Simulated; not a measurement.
# SrSc3Zn: a trial structure relaxed, part 2 of 2

The task: take a trial cell of SrSc3Zn to zero force and stress.

DFT PBE, scalar-relativistic, plane waves, PAW. The steps go on from the part before.

### Step 4. Spin check on a coarse mesh

Input file input.yaml:

```yaml
crystal:
  lattice:
    - [5.1893024062, 0.0, 0.0]
    - [0.0, 5.1893024062, 0.0]
    - [0.0, 0.0, 5.1893024062]
  atoms:
    - { symbol: Sr, position: [0.5, 0.5, 0.5] }
    - { symbol: Sc, position: [0.5, 0.5, 0.0], spin: 1.0 }
    - { symbol: Sc, position: [0.0, 0.5, 0.5], spin: 1.0 }
    - { symbol: Sc, position: [0.5, 0.0, 0.5], spin: 1.0 }
    - { symbol: Zn, position: [0.0, 0.0, 0.0] }
basis:
  ecutwfc: 420
kpoints:
  mp_grid: { grid: [4, 4, 4] }
hamiltonian:
  xc: pbe
scf:
  occupations: { method: gaussian, width: 0.1 }
  lower_state_search: "off"
output:
  forces: true
  stress: true
  eigenvalues: true
  populations: true
magnetization:
  spin_polarized: true
```

Command:

```console
$ dft run input.yaml --threads 1 --pin off --max-ram 2560MiB --backend cpu --events-out ev --progress --plain --runs-dir out
```

Log, shortened:

```text
[...]
SCF converged after 18 iterations
Magnetization: -0.0000 μB (27.5000 up, 27.5000 down)
Absolute magnetization: 0.0000 μB (∫|ρ↑−ρ↓|, with the PAW one-centre terms)
Spin contamination: 0.0000 ħ² per cell (⟨S²⟩ above its minimum at these occupations)
Per-site moments (μB) at R_I (Å): [(-1.4107829982794447e-6, 1.0702936212787502), (-5.731918566295407e-7, 1.0702936212787502), (-5.731918564734129e-7, 1.0702936212787502), (-5.731918565592289e-7, 1.0702936212787502), (4.50014683598912e-8, 1.5136237549338214)]
Free energy (F): -13263.816336 eV
[...]
E sigma→0 (E₀):  -13263.798140 eV
Entropy (-TS):   -0.036392 eV (-7.278 meV/atom)
Fermi energy:    7.726587 eV
[...]
--- Forces (eV/Å), atoms counted from 1 ---
  atom   1  Sr     0.00000000     0.00000000     0.00000000
  atom   2  Sc    -0.00000000    -0.00000000     0.00000000
  atom   3  Sc     0.00000000    -0.00000000     0.00000000
  atom   4  Sc    -0.00000000    -0.00000000     0.00000000
  atom   5  Zn    -0.00000000     0.00000000    -0.00000000
[...]
--- Stress (GPa, compression-positive) ---
        0.365505       0.000000       0.000000
       -0.000000       0.365505       0.000000
        0.000000       0.000000       0.365505
  P = ⅓ Tr σ = 0.3655 GPa (3.655 kbar)
--- Band table (eV; the first three rows and the last of 20) ---
[...]
--- Löwdin populations: 5 sites ---
  site symbol       q [e]    m [muB]
     0     Sr      8.2789    -0.0000
     1     Sc     11.1569     0.0000
     2     Sc     11.1569     0.0000
     3     Sc     11.1569     0.0000
     4     Zn     11.3373    -0.0000
  spilling = 0.034782 (of n_electrons = 55.000000)
```

Run time: 15 s. Hardware: 1 thread of Arm Neoverse V1, shared host; peak memory 0.43 GiB.

Per atom:

```tsv
atom	Löwdin electrons
Sr1	8.28
Sc2	11.16
Sc3	11.16
Sc4	11.16
Zn5	11.34
```

The Löwdin counts miss 1.91 of the 55 electrons, which the atomic orbitals do not span, so they are no charges.

The same cell is solved with trial moments on Sc. The largest site moment that stays is 0.00 μB and the cell's total 0.00 μB. The workflow keeps spin only above 0.25 μB on a site, so the next run goes without spin.

### Step 5. Full relaxation

The end of the coarse run is made exact in the group found at a tolerance of 0.06 Å and reduced to its primitive cell.

Input file input.yaml:

```yaml
crystal:
  lattice:
    - [5.1893024062, 0.0, 0.0]
    - [0.0, 5.1893024062, 0.0]
    - [0.0, 0.0, 5.1893024062]
  atoms:
    - { symbol: Sr, position: [0.5, 0.5, 0.5] }
    - { symbol: Sc, position: [0.5, 0.5, 0.0] }
    - { symbol: Sc, position: [0.0, 0.5, 0.5] }
    - { symbol: Sc, position: [0.5, 0.0, 0.5] }
    - { symbol: Zn, position: [0.0, 0.0, 0.0] }
basis:
  ecutwfc: 420
kpoints:
  mp_grid: { grid: [8, 8, 8] }
hamiltonian:
  xc: pbe
scf:
  occupations: { method: gaussian, width: 0.1 }
output:
  forces: true
  stress: true
  eigenvalues: true
  write_density: true
  write_potential: true
  elf: true
  volumetric_format: npy
relax:
  adjacent_minimum: "off"
  f_tol: 0.01
  max_steps: 80
  cell: { stress_tol: 0.05 }
```

Command:

```console
$ dft run input.yaml --threads 1 --pin off --max-ram 2560MiB --backend cpu --events-out ev --progress --plain --runs-dir out
```

Log, shortened:

```text
Warning: RAYON_NUM_THREADS=1 ignored (pool sized by the plan → 1); use --threads N
[...]
Pseudopotentials: kind: paw
Pseudopotential: Sr, paw, valence charge 10, recommended cutoff 420 eV (normal), Sr.paw
Pseudopotential: Sc, paw, valence charge 11, recommended cutoff 420 eV (normal), Sc.paw
Pseudopotential: Zn, paw, valence charge 12, recommended cutoff 420 eV (normal), Zn.paw
Functional definition: PBE
[...]
Crystal: 5 atoms, lattice volume = 139.742 Å³
Basis set: ecut = 420 eV, 2777 PW (Γ), exchange–correlation on 72×72×72 points (8 copies of the dense FFT grid, shifted against one another)
Bands: 33, of which v1, the nominal top of the filled ones, is band 28 counted from 1 (27 counted from 0)
Symmetry: 48 space group operations
Space group: Pm-3m (ITA 221), of the structure as read, at distance tolerance 5.2e-5 Å
k-points: 35 of 512
[...]
--- Stress (GPa, compression-positive) ---
        0.020519       0.000000       0.000000
        0.000000       0.020519       0.000000
        0.000000       0.000000       0.020519
  P = ⅓ Tr σ = 0.0205 GPa (0.205 kbar)
--- Band table (eV; the first three rows and the last of 35) ---
[...]
--- Relaxed structure (3 steps of the walk, 3 accepted, 1 SCFs on fresh bases) ---
  F+E_penalty+E_count = -13263.82008228 eV   max|allowed force component| = 3.229e-29 eV/Å   (the final SCF, on the basis selected at the relaxed cell)
  cell:  # Å, volume = 145.6568 Å³
    - [5.261508716963925, 2.1225352928767663e-33, 1.9259299443872356e-34]
    - [1.0953726558702402e-33, 5.261508716963925, 0.0]
    - [1.9259299443872356e-34, 0.0, 5.261508716963925]
  atoms:
    - { symbol: Sr, position: [0.5, 0.5, 0.5] }
    - { symbol: Sc, position: [0.5, 0.5, 6.185577538447369e-37] }
    - { symbol: Sc, position: [7.925271221382262e-36, 0.5, 0.5] }
    - { symbol: Sc, position: [0.5, -2.6735709167853006e-36, 0.5] }
    - { symbol: Zn, position: [-3.672686662427416e-36, 2.255561184659635e-36, 3.865985972851433e-38] }
```

Run time: 53 s. Hardware: 1 thread of Arm Neoverse V1, shared host; peak memory 0.48 GiB.

The steps of the relaxation:

| step | E - E(step 1) (eV/cell) | largest force component (eV/Å) | pressure (GPa) | volume (Å³) |
| --- | --- | --- | --- | --- |
| 1 | 0.0000 | 0.0000 | 0.85 | 139.74 |
| 2 | -0.0108 | 0.0000 | 0.44 | 142.51 |
| 3 | -0.0149 | 0.0000 | 0.02 | 145.66 |
| 4 | -0.0157 | 0.0000 | 0.02 | 145.66 |

Step 1 is the start. Step 4 repeats the geometry before it on a plane-wave basis chosen anew for that cell, so its energy need not be comparable with the rows above.

|  | before | after | change |
| --- | --- | --- | --- |
| a (Å) | 5.189 | 5.262 | +1.4 % |
| b (Å) | 5.189 | 5.262 | +1.4 % |
| c (Å) | 5.189 | 5.262 | +1.4 % |
| volume (Å³/atom) | 27.95 | 29.13 | +4.2 % |
| shortest distance (Å) | 2.595 | 2.631 | +1.4 % |
| space group (0.01 Å) | Pm-3m | Pm-3m | same |

The run keeps the 48 symmetry operations of the start, so it could not have lowered the symmetry.

Density in a lattice plane of the grid's cell (edges 5.26 and 5.26 Å, at 0.500 of the third edge), which holds Sr and Sc.

Ten even steps from '0' (0.04 e/Å³) to '9' (7.43 e/Å³):
```
000000000258885200000000
000000000124542100000000
000000000001110000000000
000000000000000000000000
000000000000000000000000
000000000000000000000000
110000000011111000000001
542100000123332100000124
985200001233333210000258
996310001232223210001369
985200001233333210000258
542100000123332100000124
110000000011111000000001
000000000000000000000000
000000000000000000000000
000000000000000000000000
000000000001110000000000
000000000124542100000000
000000000258885200000000
000000000369996300000000
```
Columns run along the first of these edges and rows up along the second, over one cell in 24 and 20 even steps from the bottom left corner. Atoms in the plane (fractional): Sr at (0.50, 0.50), Sc at (0.50, 0.00), Sc at (0.00, 0.50).

ELF in the same plane.

Ten even steps from ' ' (0.04) to '@' (0.81):
```
::::::::..      --%%%%**==**%%%%--      ..::::::
::::::----::..  ::**%%%%%%%%%%**::  ..::----::::
..::--======--....::==++++++==::....--======--::
    ::--++++++--::..............::--++++++--::  
      ::==++++--::....      ....::--++++==::    
      ..::----::::::--======--::::::----::..    
****==::......::--**%%@@@@@@%%**--::......::==**
%%%%%%**::....::**@@@@@@@@@@@@@@**::....::**%%%%
==**%%##--    --%%@@%%++--++%%@@%%--    --##%%**
  --####--    ==@@@@##::  ::##@@@@==    --####--
==**%%##--    --%%@@%%++--++%%@@%%--    --##%%**
%%%%%%**::....::**@@@@@@@@@@@@@@**::....::**%%%%
****==::......::--**%%@@@@@@%%**--::......::==**
      ..::----::::::--======--::::::----::..    
      ::==++++--::....      ....::--++++==::    
    ::--++++++--::..............::--++++++--::  
..::--======--....::==++++++==::....--======--::
::::::----::..  ::**%%%%%%%%%%**::  ..::----::::
::::::::..      --%%%%**==**%%%%--      ..::::::
::::::::..      ==%%##--  --##%%==      ..::::::
```
Columns run along the first of these edges and rows up along the second, over one cell in 24 and 20 even steps from the bottom left corner. Atoms in the plane (fractional): Sr at (0.50, 0.50), Sc at (0.50, 0.00), Sc at (0.00, 0.50).

Both are smooth fields of the valence electrons: close to the nuclei they are not physical.

The highest ELF values outside the cores: 0.60 between the atoms, 2.2 Å from Sr.

### Step 6. Variant: occupations.method tetrahedron_uncorrected, preconditioner resta, width left out

Edit input.yaml of step 5 so:

```diff
@@ -18,11 +18,8 @@
 scf:
-  occupations: { method: gaussian, width: 0.1 }
+  occupations: { method: tetrahedron_uncorrected }
+  mixing: { preconditioner: resta }
 output:
   forces: true
+  eigenvalues: true
   stress: true
-  eigenvalues: true
-  write_density: true
-  write_potential: true
-  elf: true
-  volumetric_format: npy
 relax:
```

Command:

```console
$ dft run input.yaml --threads 1 --pin off --max-ram 2560MiB --backend cpu --events-out ev --progress --plain --runs-dir out
```

Log, shortened:

```text
Warning: relax: with tetrahedron occupations the Hellmann–Feynman forces and the energy need not agree along the walk (scf.occupations.method in the input reference, under Limitations); prefer a smearing scheme for the relaxation and re-run the relaxed geometry with tetrahedron [...]
Warning: RAYON_NUM_THREADS=1 ignored (pool sized by the plan → 1); use --threads N
[...]
Pseudopotentials: kind: paw
Pseudopotential: Sr, paw, valence charge 10, recommended cutoff 420 eV (normal), Sr.paw
Pseudopotential: Sc, paw, valence charge 11, recommended cutoff 420 eV (normal), Sc.paw
Pseudopotential: Zn, paw, valence charge 12, recommended cutoff 420 eV (normal), Zn.paw
Functional definition: PBE
[...]
Crystal: 5 atoms, lattice volume = 139.742 Å³
Basis set: ecut = 420 eV, 2777 PW (Γ), exchange–correlation on 72×72×72 points (8 copies of the dense FFT grid, shifted against one another)
Bands: 33, of which v1, the nominal top of the filled ones, is band 28 counted from 1 (27 counted from 0)
Symmetry: 48 space group operations
[...]
  atom   3  Sc    -0.00000000     0.00000000     0.00000000
  atom   4  Sc     0.00000000    -0.00000000     0.00000000
  atom   5  Zn    -0.00000000     0.00000000    -0.00000000
[...]
--- Stress (GPa, compression-positive) ---
        0.036277       0.000000       0.000000
        0.000000       0.036277       0.000000
        0.000000       0.000000       0.036277
  P = ⅓ Tr σ = 0.0363 GPa (0.363 kbar)
--- Band table (eV; the first three rows and the last of 35) ---
[...]
--- Relaxed structure (3 steps of the walk, 3 accepted, 1 SCFs on fresh bases) ---
  F+E_penalty+E_count = -13263.78619884 eV   max|allowed force component| = 8.309e-30 eV/Å   (the final SCF, on the basis selected at the relaxed cell)
  cell:  # Å, volume = 145.6918 Å³
    - [5.261929482952957, -1.1515456125815347e-33, 1.2839532962581572e-34]
    - [-1.6651269310847978e-33, 5.261929482952957, 0.0]
    - [-3.8518598887744713e-34, 0.0, 5.261929482952957]
  atoms:
    - { symbol: Sr, position: [0.5, 0.5, 0.5] }
    - { symbol: Sc, position: [0.5, 0.5, 6.572176135079932e-37] }
    - { symbol: Sc, position: [7.461352906137758e-36, 0.5, 0.5] }
    - { symbol: Sc, position: [0.5, -2.010312700174789e-36, 0.5] }
    - { symbol: Zn, position: [-1.0322182517953262e-35, 1.9523229106957987e-36, -3.0927887693699587e-37] }
```

Run time: 46 s. Hardware: 1 thread of Arm Neoverse V1, shared host; peak memory 0.47 GiB.

```tsv
run	ending	energy change	pressure (GPa)	gap (eV)	force (eV/Å)	cycles	time
step 5	converged	0	0.0	0.00	0.00	-	53 s
variant	converged	+5.1 meV/atom (σ→0)	0.0	0.00	0.00	32	46 s
```


### Step 7. What came out

What follows sums up all 2 parts. Changes of volume or cell count from the first structure of part 1.

| quantity | value |
| --- | --- |
| symmetry at the end (tolerance 0.05 Å) | space group Pm-3m (No. 221) |
| conventional cell | a = 5.262 Å, b = 5.262 Å, c = 5.262 Å, α = 90.00°, β = 90.00°, γ = 90.00° |
| volume | 29.13 Å³/atom |
| energy over the elements | +1.37 eV/atom |
| gap on the mesh | none (metal) |

**Reading.** The space group Pm-3m (No. 221) is kept, and the volume per atom grows by 65.2 % from the first guess. With a positive formation energy it can't be a ground state. No finished test with a distortion of lower symmetry is shown, so the end may be a saddle point. Other magnetic orders were not searched.
